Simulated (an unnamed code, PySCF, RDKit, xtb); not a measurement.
# CSe2: from the formula to a structure

Task: start from the formula CSe2, draw up candidate structures, narrow them down in stages, and characterise the one that lies lowest at 298.15 K.

Plan: many cheap relaxations first (GFN2-xTB), then density-functional screening, relaxation at r2SCAN-D4/def2-TZVP, vibrations and a final energy. The numbers are computed, not measured.

5 further runs of the same task are left out: 5 set aside as unsound or not needed.

**1. Candidates**

A program enumerates the bonding patterns with one Lewis structure each (two rings at most, one unusual centre or charged pair), with their diastereomers. O–O, O–halogen and N–halogen bonds and N–N–N chains are not drawn. That gives 1 candidate.

| label | SMILES | spin |
| --- | --- | --- |
| c630 | [Se]=C=[Se] | singlet |

Candidates are built by distance geometry, with a force field where one applies, in up to four conformers (letters a to d). 2 starts with atoms placed at random are added, to find patterns that the rules miss.

**2. Search with GFN2-xTB**

All 3 starts are relaxed the same way. One of them, c403 (atoms placed at random), in full:

start.xyz reads:

```xyz
3
c403
C      0.763490     0.062340    -0.214910
Se    -1.001170    -0.432690     0.228080
Se     0.805740     0.326350     1.430530
```

Started as:

```console
xtb start.xyz --gfn 2 --opt
```

The program printed, cut to the lines that bear on the results:

```text
* xtb version 6.7.1
[...]
          :  # basis functions                  24          :
[...]
          :  # electrons                        16          :
[...]
          :  Hamiltonian                  GFN2-xTB          :
[...]
          :  net charge                          0          :
          :  unpaired electrons                  0          :
[...]
   *** convergence criteria satisfied after 14 iterations ***
[...]
   *** GEOMETRY OPTIMIZATION CONVERGED AFTER 6 ITERATIONS ***
[...]
   *** convergence criteria satisfied after 3 iterations ***
[...]
         ::                     SUMMARY                     ::
         :::::::::::::::::::::::::::::::::::::::::::::::::::::
         :: total energy              -8.399390324042 Eh    ::
         :: gradient norm              0.000439712919 Eh/a0 ::
         :: HOMO-LUMO gap              1.500189645871 eV    ::
         ::.................................................::
         :: SCC energy                -8.422836830499 Eh    ::
         :: -> isotropic ES           -0.006280573398 Eh    ::
         :: -> anisotropic ES          0.001045347201 Eh    ::
         :: -> anisotropic XC          0.002090256442 Eh    ::
         :: -> dispersion             -0.002341911530 Eh    ::
         :: repulsion energy           0.023446506457 Eh    ::
         :: add. restraining           0.000000000000 Eh    ::
         :: total charge               0.000000000000 e     ::
         :::::::::::::::::::::::::::::::::::::::::::::::::::::
[...]
         8        2.0000           -0.3887377             -10.5781 (HOMO)
         9                         -0.3336067              -9.0779 (LUMO)
[...]
     #   Z          covCN         q      C6AA      α(0)
     1   6          1.955    -0.093    33.623     9.364
     2  34          1.939     0.047   234.155    26.664
     3  34          1.939     0.046   234.188    26.666
[...]
     #   Z sym  total        # sym  WBO       # sym  WBO       # sym  WBO
 ---------------------------------------------------------------------------
     1   6      3.055 --     2      1.530     3      1.525
     2  34      2.760 --     1      1.530     3      1.230
     3  34      2.755 --     1      1.525     2      1.230
 ---------------------------------------------------------------------------
[...]
molecular dipole:
                 x           y           z       tot (Debye)
 q only:       -0.142      -0.015       0.201
   full:       -0.378      -0.039       0.535       1.668
molecular quadrupole (traceless):
[...]
          | TOTAL ENERGY               -8.399390324042 Eh   |
          | GRADIENT NORM               0.000439712919 Eh/α |
          | HOMO-LUMO GAP               1.500189645871 eV   |
           -------------------------------------------------
[...]
```

**3. What the search left**

3 of the 3 relaxations converged; 1 ended on a minimum already found. 2 distinct structures remain:

| label | start | SMILES after | spin | energy (kcal/mol) |
| --- | --- | --- | --- | --- |
| c630a | drawn | [Se]=C=[Se] | singlet | 0.0 |
| c731 | random | [C]1[Se][Se]1 | singlet | 40.6 |

**4. Screening with a density functional**

A choice of the minima (the low ones first, few conformers of a pattern, up to a cap) and the lowest that fell apart get a single point at r2SCAN-D4/def2-SVP on the tight-binding geometry, and one at HF/STO-3G for comparison. The lowest singlets are also tried as triplets at the same geometry (label ending in t). The first, c630a:

input.yaml reads:

```yaml
crystal:
  periodic: [false, false, false]
  atoms:
    - {symbol: C, position_ang: [-2.132333, -1.342668, 2.753412]}
    - {symbol: Se, position_ang: [-3.522931, -2.205270, 2.365331]}
    - {symbol: Se, position_ang: [-0.741774, -0.479870, 3.141479]}
basis:
  gaussian:
    orbitals: def2-SVP
hamiltonian:
  xc: r2scan
  dispersion: d4
scf:
  lower_state_search: off
```

Started as:

```console
dft run input.yaml --threads 2 --pin off --max-ram 4350MiB --events-out events.jsonl --progress --plain --runs-dir runs
```

The program printed, cut to the lines that bear on the results:

```text
Warning: RAYON_NUM_THREADS=2 ignored (pool sized by the plan → 2); use --threads N
Functional definition: r2SCAN
  name "r2SCAN"
[...]
850 factors; their error is unknown
[...]
mean field -131718.21833588 eV, -4840.5552420286 hartree, gradient 3.1e-6 eV, S^2 0.000000; 0 other end points of the search recorded, 0 dependent functions left out
reference -131718.21834234 eV, -4840.5552422659 hartree; 37, 37 occupied and 41, 41 virtual orbitals, 850 factors
Total energy: -131718.23584560 eV, -4840.5558854990 hartree
Checks for a lower state left out: stability, starts, cluster_reference, orbital_swaps, neighbouring_geometries, increment
```

Wall time 0.94 s (2 threads of Arm Neoverse V2, shared host).

Relative energies in kcal/mol, each column from its lowest structure that stays in one piece:

| label | SMILES | spin | GFN2-xTB | HF/STO-3G | r2SCAN-D4/def2-SVP |
| --- | --- | --- | --- | --- | --- |
| c630a | [Se]=C=[Se] | singlet | 0.0 | 0.0 | 0.0 |
| c731 | [C]1[Se][Se]1 | singlet | 40.6 | 66.4 | 65.4 |
| c630at | [Se]=C=[Se] | triplet | – | – | 67.5 |
| c731t | [C]1[Se][Se]1 | triplet | – | – | 98.5 |

**5. Relaxing the best candidates**

3 candidates are relaxed at r2SCAN-D4/def2-TZVP (chosen among the lowest in one piece, with other spins of them). The first, c630a:

Changes to input.yaml since step 4:

```diff
@@ -8,5 +8,5 @@
   gaussian:
-    orbitals: def2-SVP
+    orbitals: def2-TZVP
 hamiltonian:
-  xc: r2scan
+  xc: {name: r2SCAN}
   dispersion: d4
@@ -14 +14,3 @@
   lower_state_search: off
+relax:
+  f_tol: 0.003
```

Started as:

```console
dft run input.yaml --threads 2 --pin off --max-ram 4350MiB --events-out events.jsonl --progress --plain --runs-dir runs
```

The program printed, cut to the lines that bear on the results:

```text
Warning: RAYON_NUM_THREADS=2 ignored (pool sized by the plan → 2); use --threads N
[...]
[... 2 set-up lines as earlier in the session ...]
[...]
954 factors; their error is unknown
[...]
mean field -131735.01133936 eV, -4841.1723735239 hartree, gradient 5.5e-6 eV, S^2 0.000000; 0 other end points of the search recorded, 0 dependent functions left out
[...]
reference -131735.01134728 eV, -4841.1723738149 hartree; 37, 37 occupied and 90, 90 virtual orbitals, 954 factors
relax step   1: F+E_penalty+E_count = -131735.02884263 eV  Δ(F+E_penalty+E_count) = +0.000e0 eV  max|allowed force component| = 3.938e-1 eV/Å  Δτ_max = 0.0000 Å  (17 SCF iters, accepted)
[...]
relax step   2: F+E_penalty+E_count = -131735.03334350 eV  Δ(F+E_penalty+E_count) = -4.501e-3 eV  max|allowed force component| = 1.256e-1 eV/Å  Δτ_max = 0.0072 Å  (22 SCF iters, accepted)
[...]
relax step   3: F+E_penalty+E_count = -131735.03386731 eV  Δ(F+E_penalty+E_count) = -5.238e-4 eV  max|allowed force component| = 1.989e-3 eV/Å  Δτ_max = 0.0034 Å  (23 SCF iters, accepted)
Total energy: -131735.03387524 eV, -4841.1732017021 hartree
Atom 0 at    -2.132337    -1.342620     2.753410 Å, force    -0.000006     0.000145    -0.000004 eV/Å
Atom 1 at    -3.531712    -2.210743     2.362881 Å, force    -0.001983    -0.001305    -0.000552 eV/Å
Atom 2 at    -0.732989    -0.474445     3.143931 Å, force     0.001989     0.001159     0.000556 eV/Å
Dipole moment:    -0.000006     0.000006    -0.000002 e Å
Checks for a lower state left out: stability, starts, cluster_reference, orbital_swaps, neighbouring_geometries, increment
```

Wall time 6.6 s (2 threads of Arm Neoverse V2, shared host).

Energy change by step (eV): 0.0000, -0.0045, -0.0050.

After the run. Bond lengths: C1–Se2 1.692 Å, C1–Se3 1.692 Å. Angles: Se2–C1–Se3 180.0°.

**6. Ranking at r2SCAN-D4/def2-TZVP**

```csv
label,spin,r2SCAN-D4/def2-SVP (kcal/mol),"r2SCAN-D4/def2-TZVP, relaxed (kcal/mol)",time
c630a,singlet,0.0,0.0,6.6 s
c731,singlet,65.4,58.3,11 s
c630at,triplet,67.5,63.8,6.8 min
```

c630a: Bond lengths: C1–Se2 1.692 Å, C1–Se3 1.692 Å. Angles: Se2–C1–Se3 180.0°.

c731: Bond lengths: C1–Se2 1.891 Å, C1–Se3 1.891 Å, Se2–Se3 2.380 Å. Angles: C1–Se2–Se3 51.0°, Se2–C1–Se3 78.0°, C1–Se3–Se2 51.0°.

c630at: Bond lengths: C1–Se2 1.739 Å, C1–Se3 1.739 Å. Angles: Se2–C1–Se3 180.0°.

**7. Are they minima? Harmonic frequencies**

The lowest few in one piece go on as finalists. Harmonic vibrations at r2SCAN-D4/def2-TZVP test each finalist and give the zero-point energy and the thermal terms. The first, c630a:

input.yaml reads:

```yaml
crystal:
  periodic: [false, false, false]
  atoms:
    - symbol: C
      position_ang: [0.000000, 0.000000, 0.000000]
    - symbol: Se
      position_ang: [0.000000, 0.000000, 1.692455]
    - symbol: Se
      position_ang: [0.000000, 0.000000, -1.692455]
basis:
  gaussian:
    orbitals: def2-TZVP
magnetization:
  spin_polarized: false
hamiltonian:
  xc: {name: r2SCAN}
  dispersion: d4
scf:
  lower_state_search: "off"
phonons: {}
```

Started as:

```console
dft run input.yaml --threads 2 --pin off --max-ram 4350MiB --events-out events.jsonl --progress --plain --runs-dir runs
```

The program printed, cut to the lines that bear on the results:

```text
Warning: RAYON_NUM_THREADS=2 ignored (pool sized by the plan → 2); use --threads N
[... 2 set-up lines as earlier in the session ...]
[...]
954 factors; their error is unknown
[...]
mean field -131735.01638258 eV, -4841.1725588586 hartree, gradient 1.5e-6 eV, S^2 0.000000; 0 other end points of the search recorded, 0 dependent functions left out
[...]
reference -131735.01639051 eV, -4841.1725591500 hartree; 37, 37 occupied and 90, 90 virtual orbitals, 954 factors
[...]
954 factors; their error is unknown
mean field -131735.01636894 eV, -4841.1725583573 hartree, gradient 1.6e-6 eV, S^2 0.000000; 0 other end points of the search recorded, 0 dependent functions left out
[...]
reference -131735.01637687 eV, -4841.1725586487 hartree; 37, 37 occupied and 90, 90 virtual orbitals, 954 factors
[...]
954 factors; their error is unknown
[...]
reference -131735.01627281 eV, -4841.1725548246 hartree; 37, 37 occupied and 90, 90 virtual orbitals, 954 factors
[...]
954 factors; their error is unknown
mean field -131735.01624726 eV, -4841.1725538856 hartree, gradient 2.5e-6 eV, S^2 0.000000; 0 other end points of the search recorded, 0 dependent functions left out
[...]
reference -131735.01625519 eV, -4841.1725541770 hartree; 37, 37 occupied and 90, 90 virtual orbitals, 954 factors
Total energy: -131735.03387524 eV, -4841.1732017021 hartree
Atom 0 at     0.000000     0.000000     0.000000 Å, force     0.000000    -0.000000     0.000000 eV/Å
Atom 1 at     0.000000     0.000000     1.692455 Å, force     0.000000     0.000000     0.002420 eV/Å
Atom 2 at     0.000000     0.000000    -1.692455 Å, force    -0.000000     0.000000    -0.002420 eV/Å
Dipole moment:    -0.000000     0.000000     0.000000 e Å
Vibrations: 326.12 326.12 385.86 1355.88 cm⁻¹, zero-point energy 0.148407 eV
Checks for a lower state left out: stability, starts, cluster_reference, orbital_swaps, neighbouring_geometries, increment
```

It took 27 s on 2 threads of Arm Neoverse V2, shared host.

**8. c630at is a saddle point: moving off it**

The lowest mode of c630at is imaginary, 342i cm⁻¹. The structure is pushed 0.25 Å along it and relaxed again.

input.yaml reads:

```yaml
crystal:
  periodic: [false, false, false]
  atoms:
    - symbol: C
      position_ang: [0.013829, 0.248529, -0.010288]
    - symbol: Se
      position_ang: [0.002528, -0.015502, 1.735734]
    - symbol: Se
      position_ang: [0.000211, -0.013302, -1.732168]
basis:
  gaussian: {orbitals: def2-TZVP}
magnetization: {spin_polarized: true, initial_magnetization: 2}
hamiltonian: {xc: {name: r2SCAN}, dispersion: d4}
relax: {f_tol: 0.003}
```

Started as:

```console
dft run input.yaml --threads 2 --pin off --max-ram 4350MiB --events-out events.jsonl --progress --plain --runs-dir runs
```

The program printed, cut to the lines that bear on the results:

```text
Warning: RAYON_NUM_THREADS=2 ignored (pool sized by the plan → 2); use --threads N
[...]
[... 2 set-up lines as earlier in the session ...]
[...]
954 factors; their error is unknown
[...]
mean field -131732.39150720 eV, -4841.0760964676 hartree, gradient 2.4e-6 eV, S^2 2.009347; 12 other end points of the search recorded, 0 dependent functions left out
[...]
reference -131732.39151746 eV, -4841.0760968446 hartree; 38, 36 occupied and 89, 91 virtual orbitals, 954 factors
relax step   1: F+E_penalty+E_count = -131732.40891572 eV  Δ(F+E_penalty+E_count) = +0.000e0 eV  max|allowed force component| = 9.062e-1 eV/Å  Δτ_max = 0.0000 Å  (415 SCF iters, accepted)
[...]
relax step   6: F+E_penalty+E_count = -131732.88183127 eV  Δ(F+E_penalty+E_count) = -4.906e-4 eV  max|allowed force component| = 5.192e-3 eV/Å  Δτ_max = 0.0056 Å  (45 SCF iters, accepted)
[...]
relax step   7: F+E_penalty+E_count = -131732.88183429 eV  Δ(F+E_penalty+E_count) = -3.019e-6 eV  max|allowed force component| = 9.413e-4 eV/Å  Δτ_max = 0.0008 Å  (34 SCF iters, accepted)
954 factors; their error is unknown
[...]
mean field -131732.86414930 eV, -4841.0934657445 hartree, gradient 1.5e-5 eV, S^2 2.008835; 5 other end points of the search recorded, 0 dependent functions left out
[...]
reference -131732.86415952 eV, -4841.0934661201 hartree; 38, 36 occupied and 89, 91 virtual orbitals, 954 factors
Total energy: -131732.88184451 eV, -4841.0941160315 hartree
Atom 0 at     0.031582     0.622802    -0.002558 Å, force    -0.000045    -0.000941     0.000035 eV/Å
Atom 1 at    -0.006374    -0.200692     1.563655 Å, force     0.000023     0.000480    -0.000020 eV/Å
Atom 2 at    -0.008640    -0.202385    -1.567819 Å, force     0.000022     0.000462    -0.000015 eV/Å
Dipole moment:    -0.006608    -0.139351     0.000080 e Å
```

Wall time 2.1 min (2 threads of Arm Neoverse V2, shared host).

The energy changes by -14.15 kcal/mol.

**9. Zero-point energy and free-energy terms**

At 298.15 K and 1 atm, ideal gas, rigid rotor and harmonic oscillator:

```
 label         SMILES     spin  point group  lowest mode (cm⁻¹)  zero-point (kcal/mol)  G − E (kcal/mol)
 c630a    [Se]=C=[Se]  singlet          D∞h                 326                    3.4             -12.5
c630at    [Se]=C=[Se]  triplet          C2v                 173                    2.5             -15.7
  c731  [C]1[Se][Se]1  singlet          C2v                 305                    2.2             -15.2
```

**10. Energies at the top level**

Each finalist gets a single point at CCSD(T)/def2-TZVPP.

c630a, CCSD(T)/def2-TZVPP:

input.yaml reads:

```yaml
crystal:
  periodic: [false, false, false]
  atoms:
    - {symbol: C, position_ang: [0.000000, 0.000000, 0.000000]}
    - {symbol: Se, position_ang: [0.000000, 0.000000, 1.692455]}
    - {symbol: Se, position_ang: [0.000000, 0.000000, -1.692455]}
basis:
  gaussian:
    orbitals: def2-TZVPP
correlation:
  method: ccsd_t
  frozen_orbitals: {C: 1, Se: 9}
```

Started as:

```console
dft run input.yaml --threads 2 --pin off --max-ram 4350MiB --events-out events.jsonl --progress --plain --runs-dir runs
```

The program printed, cut to the lines that bear on the results:

```text
Warning: RAYON_NUM_THREADS=2 ignored (pool sized by the plan → 2); use --threads N
Functional definition: HF
  name "HF"
[...]
850 factors; integrals over basis functions are off by at most 1.4e-3 eV
[...]
mean field -131636.03838922 eV, -4837.5351846922 hartree, gradient 2.5e-6 eV, S^2 0.000000; 0 other end points of the search recorded, 0 dependent functions left out
19 core orbitals not correlated: weight in the atoms' cores, before any rotation towards them, 1.000 or more for the frozen orbitals, at most 0.000 for the correlated occupied ones
reference -131636.03838922 eV, -4837.5351846922 hartree; 18, 18 occupied and 90, 90 virtual orbitals, 850 factors
second order -18.99124491 eV of doubles, -0.00000000 eV of singles
cycle   1  -17.78874641 eV  change     1.2e0 eV  update   1.6e-1
[...]
cycle   8  -18.61517098 eV  change    4.6e-6 eV  update   4.2e-5
perturbative correction -1.07989241 eV, -0.0396853142 hartree
Total energy: -131655.73345261 eV, -4838.2589649221 hartree
```

Wall time 5.4 s (2 threads of Arm Neoverse V2, shared host).

**11. c731 at CCSD(T)/def2-TZVPP**

input.yaml reads:

```yaml
crystal:
  periodic: [false, false, false]
  atoms:
    - {symbol: C, position_ang: [0.887257, -0.133774, -0.098932]}
    - {symbol: Se, position_ang: [-0.756873, 0.079409, -1.008072]}
    - {symbol: Se, position_ang: [-0.184573, 0.698265, 1.217893]}
basis:
  gaussian:
    orbitals: def2-TZVPP
correlation:
  method: ccsd_t
  frozen_orbitals: {C: 1, Se: 9}
```

Started as:

```console
dft run input.yaml --threads 2 --pin off --max-ram 4350MiB --events-out events.jsonl --progress --plain --runs-dir runs
```

The program printed, cut to the lines that bear on the results:

```text
Warning: RAYON_NUM_THREADS=2 ignored (pool sized by the plan → 2); use --threads N
[... 2 set-up lines as earlier in the session ...]
[...]
856 factors; integrals over basis functions are off by at most 7.0e-4 eV
[...]
mean field -131633.75157331 eV, -4837.4511457576 hartree, gradient 2.5e-6 eV, S^2 0.000000; 1 other end points of the search recorded, 0 dependent functions left out; unrestricted orbitals would lower it
19 core orbitals not correlated: weight in the atoms' cores, before any rotation towards them, 1.000 or more for the frozen orbitals, at most 0.000 for the correlated occupied ones
reference -131633.75157331 eV, -4837.4511457576 hartree; 18, 18 occupied and 90, 90 virtual orbitals, 856 factors
second order -18.47161884 eV of doubles, -0.00000000 eV of singles
cycle   1  -17.78615364 eV  change    6.9e-1 eV  update   1.5e-1
[...]
cycle  11  -18.58475790 eV  change   -2.4e-5 eV  update   1.1e-5
perturbative correction -1.03397147 eV, -0.0379977508 hartree
Total energy: -131653.37030268 eV, -4838.1721207639 hartree
```

Run time: 8.1 s. Hardware: 2 threads of Arm Neoverse V2, shared host.

For c731 the log finds that unrestricted Hartree-Fock orbitals lie lower, a sign to watch the closed-shell reference there.

**12. The ranking**

Energies in kcal/mol from c630a; G adds the thermal terms to the CCSD(T)/def2-TZVPP energy. The columns left of the relaxed level are at the tight-binding geometries.

| label | SMILES | spin | r2SCAN-D4/def2-SVP | r2SCAN-D4/def2-TZVP | HF/def2-TZVPP | MP2/def2-TZVPP | CCSD(T)/def2-TZVPP | G | share at equilibrium | T1 |
| --- | --- | --- | --- | --- | --- | --- | --- | --- | --- | --- |
| c630a | [Se]=C=[Se] | singlet | 0.0 | 0.0 | 0.0 | 0.0 | 0.0 | 0.0 | 100.0 % | 0.015 |
| c630at | [Se]=C=[Se] | triplet | 67.5 | 49.6 | 29.9 | 64.0 | 51.9 | 48.7 | < 0.1 % | 0.023 |
| c731 | [C]1[Se][Se]1 | singlet | 65.4 | 58.3 | 52.7 | 64.7 | 54.5 | 51.7 | < 0.1 % | 0.020 |

Lowest found: c630a, `[Se]=C=[Se]`, a singlet of point group D∞h. Bond lengths: C1–Se2 1.692 Å, C1–Se3 1.692 Å. Angles: Se2–C1–Se3 180.0°.

```xyz
3

C     0.0000    0.0000    0.0000
Se    0.0000    0.0000    1.6925
Se    0.0000    0.0000   -1.6925
```

**13. Density, orbitals and dipole (PBE0/def2-TZVPD)**

input.yaml reads:

```yaml
basis:
  gaussian:
    orbitals: def2-TZVPD
crystal:
  periodic: [false, false, false]
  atoms:
    - {symbol: C, position_ang: [0.000000, 0.000000, 0.000000]}
    - {symbol: Se, position_ang: [0.000000, 0.000000, 1.692455]}
    - {symbol: Se, position_ang: [0.000000, 0.000000, -1.692455]}
hamiltonian:
  xc: {name: PBE0}
output: {forces: true, orbitals: {seedname: orbitals}}
```

Started as:

```console
dft run input.yaml --threads 2 --pin off --max-ram 4350MiB --events-out events.jsonl --progress --plain --runs-dir runs
```

The program printed, cut to the lines that bear on the results:

```text
Warning: RAYON_NUM_THREADS=2 ignored (pool sized by the plan → 2); use --threads N
Functional definition: PBE0
  name "PBE0"
[...]
1080 factors; their error is unknown
[...]
mean field -131719.30831024 eV, -4840.5952978474 hartree, gradient 2.8e-5 eV, S^2 0.000000; 0 other end points of the search recorded, 0 dependent functions left out
[...]
reference -131719.30834316 eV, -4840.5952990571 hartree; 37, 37 occupied and 114, 114 virtual orbitals, 1080 factors
Total energy: -131719.30834316 eV, -4840.5952990571 hartree
Atom 0 at     0.000000     0.000000     0.000000 Å, force    -0.000000    -0.000000     0.000000 eV/Å
Atom 1 at     0.000000     0.000000     1.692455 Å, force     0.000000    -0.000000    -0.169349 eV/Å
Atom 2 at     0.000000     0.000000    -1.692455 Å, force     0.000000     0.000000     0.169349 eV/Å
Dipole moment:    -0.000000     0.000000    -0.000000 e Å
```

Run time: 4.2 s. Hardware: 2 threads of Arm Neoverse V2, shared host.

(Part 1 of 2 ends here.)
